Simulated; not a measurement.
# SrVO3: the cost of one run

Computed with an electronic-structure code (reference: DFT PBEsol, plane waves, PAW, scalar-relativistic, no spin polarisation, unless a step's input says otherwise).

### 1 The system as given

The structure is cubic, space group Pm-3m (No. 221). The conventional cell has a = 3.997 Å, b = 3.997 Å, c = 3.997 Å, α = 90.00°, β = 90.00°, γ = 90.00°. O (site symmetry 4/mmm) has 2 V at 2.00 Å and 4 Sr at 2.83 Å as nearest neighbours. V (site symmetry m-3m) is surrounded by 6 O at 2.00 Å. Around Sr (site symmetry m-3m) lie 12 O at 2.83 Å.

As a file:

```cif
data_structure
_symmetry_space_group_name_H-M 'Pm-3m'
_symmetry_Int_Tables_number 221
_cell_length_a 3.9971
_cell_length_b 3.9971
_cell_length_c 3.9971
_cell_angle_alpha 90.000
_cell_angle_beta 90.000
_cell_angle_gamma 90.000
_cell_volume 63.86
loop_
_atom_site_label
_atom_site_type_symbol
_atom_site_symmetry_multiplicity
_atom_site_Wyckoff_symbol
_atom_site_fract_x
_atom_site_fract_y
_atom_site_fract_z
_atom_site_occupancy
O1 O 3 c 0.50000 0.50000 0.00000 1
V1 V 1 b 0.50000 0.50000 0.50000 1
Sr1 Sr 1 a 0.00000 0.00000 0.00000 1
```

### 2 Reference

Input file input.yaml:

```yaml
crystal:
  lattice:
    - [3.997144, 0.0, 0.0]
    - [0.0, 3.997144, 0.0]
    - [0.0, 0.0, 3.997144]
  atoms:
    - { symbol: O, position: [0.5, 0.5, 0.0] }
    - { symbol: O, position: [0.0, 0.5, 0.5] }
    - { symbol: O, position: [0.5, 0.0, 0.5] }
    - { symbol: V, position: [0.5, 0.5, 0.5] }
    - { symbol: Sr, position: [0.0, 0.0, 0.0] }
  symmetry: { tolerance: 0.0003 }
kpoints:
  mp_grid: { grid: [5, 5, 5], shift: [0, 0, 0] }
magnetization:
  spin_polarized: false
scf:
  occupations: { method: fermi_dirac }
hamiltonian:
  pseudopotentials: { kind: paw }
  xc: pbesol
basis:
  ecutwfc: 420
output:
  forces: true
  stress: true
  eigenvalues: true
relax:
  max_steps: 40
  cell: {}
```

Command:

```sh
> dft run input.yaml --threads 1 --pin off --max-ram 2560MiB --backend cpu --events-out ev --progress --plain --runs-dir out
```

Q: Estimate wall time and peak memory on 1 thread of an x86-64 CPU, shared host.

About 11 s, with a peak of 0.39 GiB.
